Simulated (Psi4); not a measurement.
# CASSCF(6,6)/6-311G (density fitting for correlation, nat orbs yes) run of [GeH3]− (SMILES [H][Ge-]([H])[H])

Aim: the energy difference between two shapes of [GeH3]− at CASSCF(6,6)/6-311G (density fitting for correlation, nat orbs yes), from 2 runs. 

The calculation is run with Psi4 1.11.

### 1 Starting point

The species is [GeH3]− (4 atoms), meant as a singlet with charge -1. SMILES: `[H][Ge-]([H])[H]`. Geometry: a GFN2-xTB relaxation, a rough one for these elements and not checked as a minimum.

Bond lengths: Ge1–H2 1.752 Å, Ge1–H3 1.754 Å, Ge1–H4 1.756 Å. Angles: H2–Ge1–H3 89.1°, H2–Ge1–H4 89.3°, H3–Ge1–H4 89.6°.

### 2 The energy at CASSCF(6,6)/6-311G (density fitting for correlation, nat orbs yes)

geh3.json

```json
{
 "schema_name": "qcschema_input",
 "schema_version": 1,
 "molecule": {
  "schema_name": "qcschema_molecule",
  "schema_version": 2,
  "symbols": ["Ge", "H", "H", "H"],
  "geometry": [-0.01421074, 0.01096041, 1.45132856, 2.68709606, -0.05945078, -0.46190576, -1.28021386, 2.3611561, -0.51347638, -1.39267146, -2.31268463, -0.47592752],
  "molecular_charge": -1,
  "molecular_multiplicity": 1,
  "fix_symmetry": "c1"
 },
 "driver": "energy",
 "model": {
  "method": "casscf",
  "basis": "6-311G"
 },
 "keywords": {
  "scf_type": "pk",
  "restricted_docc": [15],
  "mcscf_type": "df",
  "mcscf_algorithm": "ts",
  "mcscf_maxiter": 40,
  "active": [6],
  "nat_orbs": true,
  "mcscf_r_convergence": 0.0001,
  "mcscf_e_convergence": 1e-07
 }
}
```

Run with:

```
$ psi4 --qcschema geh3.json -n 1 --memory 1600MB
```

stdout:

```text
[...]
  Running in c1 symmetry.
[...]
  Nuclear repulsion =   29.605012028104341
[...]
  Multiplicity = 1
[...]
  Nalpha       = 18
  Nbeta        = 18
[...]
    Number of basis functions: 48
[...]
   @RHF iter   1: -2075.16692135304038   -2.68210e+00   6.48434e-02 ADIIS/DIIS
[...]
   @RHF iter  11: -2077.00184770884471   -5.91172e-12   2.93726e-09 DIIS
[...]
    Orbital Energies [Eh]
    ---------------------
    Doubly Occupied:
       1A   -404.991974     2A    -51.896526     3A    -45.984751
       4A    -45.984750     5A    -45.984095     6A     -6.938522
       7A     -4.914005     8A     -4.914001     9A     -4.910919
      10A     -1.384372    11A     -1.384371    12A     -1.380977
      13A     -1.380966    14A     -1.378971    15A     -0.440573
      16A     -0.186964    17A     -0.186408    18A     -0.096538
[...]
      Warning! Maxstep = 0.67, scaling to 0.50
   @DF-MCSCF  2:  -2077.037360298514   -2.6882e-02  3.18e-03  1.24e-06    7    1  TS
[...]
   @DF-MCSCF Final Energy: -2077.054957035955340
[...]
    Warning: Norm of correction (root 0) is < 1.0E-13
   @CI  1:     0  -2077.054957035955   -8.8818E-16   1.1472E-12 c
   ==> Energetics <==
    SCF energy =         -2077.001847708844707
    Total MCSCF energy = -2077.054957035955340
[...]
 Multipole Moments:
 ------------------------------------------------------------------------------------
     Multipole            Electronic (a.u.)      Nuclear  (a.u.)        Total (a.u.)
 ------------------------------------------------------------------------------------
 L = 1.  Multiply by 2.5417464519 to convert [e a0] to [Debye]
 Dipole X            :         -0.0342138            0.0307843           -0.0034295
 Dipole Y            :          0.0297707           -0.0237535            0.0060172
 Dipole Z            :          3.7344116           -3.1439633            0.5904482
 Magnitude           :                                                    0.5904889
[...]
```

The result, in JSON:

```text
{
 "driver": "energy",
 "model": {
  "method": "casscf",
  "basis": "6-311G"
 },
 "success": true,
 "return_result": -2077.0549570359553,
 "properties": {
  "calcinfo_nbasis": 48,
  "calcinfo_nmo": 48,
  "calcinfo_nalpha": 18,
  "calcinfo_nbeta": 18,
  "calcinfo_natom": 4,
  "nuclear_repulsion_energy": 29.60501202810434,
  "return_energy": -2077.0549570359553,
  "scf_one_electron_energy": -2964.5343550134817,
  "scf_two_electron_energy": 857.9274952765327,
  "scf_dipole_moment": [-0.005530296581588878, 0.008507212778566586, 0.8692634006918767],
  "scf_total_energy": -2077.0018477088447,
  "scf_iterations": 11
 }
}
```

Wall time 2.1 s (1 thread of Intel Xeon 6975P-C (Granite Rapids), shared host); peak memory 0.23 GiB.

### 3 The distorted shape

job.in

```
memory 1600 mb

molecule m {
  -1 1
  Ge
  H 1 1.704892
  H 1 1.788405 2 85.59791
  H 1 1.795743 2 87.22041 3 88.61534
  symmetry c1
}

set {
  basis 6-311G
  scf_type pk
  restricted_docc [15]
  mcscf_type df
  mcscf_algorithm ts
  mcscf_maxiter 40
  active [6]
  nat_orbs true
  mcscf_r_convergence 0.0001
  mcscf_e_convergence 1e-07
}

e_tot, wfn = energy('casscf', return_wfn=True)
```

Run with:

```
$ psi4 -n 1 job.in job.out
```

job.out:

```text
[...]
  Running in c1 symmetry.
[...]
  Nuclear repulsion =   29.484611147435082
[...]
  Multiplicity = 1
[...]
  Nalpha       = 18
  Nbeta        = 18
[...]
    Number of basis functions: 48
[...]
   @RHF iter   1: -2075.15478665953151   -2.67849e+00   6.48887e-02 ADIIS/DIIS
[...]
   @RHF iter  11: -2076.99829676298259   -1.81899e-12   3.20889e-09 DIIS
[...]
    Orbital Energies [Eh]
    ---------------------
    Doubly Occupied:
       1A   -404.993220     2A    -51.897743     3A    -45.986000
       4A    -45.985921     5A    -45.985265     6A     -6.939703
       7A     -4.915187     8A     -4.915085     9A     -4.912028
      10A     -1.385511    11A     -1.385477    12A     -1.382165
      13A     -1.382073    14A     -1.380089    15A     -0.440311
      16A     -0.184161    17A     -0.179122    18A     -0.101815
[...]
      Warning! Maxstep = 0.65, scaling to 0.50
   @DF-MCSCF  2:  -2077.035274992534   -2.7854e-02  3.23e-03  6.35e-07    8    1  TS
[...]
   @DF-MCSCF Final Energy: -2077.052339602608754
[...]
    Warning: Norm of correction (root 0) is < 1.0E-13
   @CI  1:     0  -2077.052339602609   0.0000E+00   1.0729E-12 c
   ==> Energetics <==
    SCF energy =         -2076.998296762983045
    Total MCSCF energy = -2077.052339602608754
[...]
 Multipole Moments:
 ------------------------------------------------------------------------------------
     Multipole            Electronic (a.u.)      Nuclear  (a.u.)        Total (a.u.)
 ------------------------------------------------------------------------------------
 L = 1.  Multiply by 2.5417464519 to convert [e a0] to [Debye]
 Dipole X            :         -2.2486766            1.8350931           -0.4135834
 Dipole Y            :         -2.2866669            1.8692392           -0.4174277
 Dipole Z            :         -2.2923766            1.9744188           -0.3179578
 Magnitude           :                                                    0.6681275
[...]
```

Run time: 2.1 s. Hardware: 1 thread of Intel Xeon 6975P-C (Granite Rapids), shared host; peak memory 0.23 GiB.

### 4 What came out

At CASSCF(6,6)/6-311G (density fitting for correlation, nat orbs yes):

```
                              quantity           value
             first shape: total energy  -2077.05496 Eh
         distorted shape: total energy  -2077.05234 Eh
energy change with the atoms displaced        0.071 eV
```

In words: With the atoms displaced the energy rises by 0.07 eV (6.9 kJ/mol). The first shape isn't relaxed at this level, so the change isn't measured from a minimum.
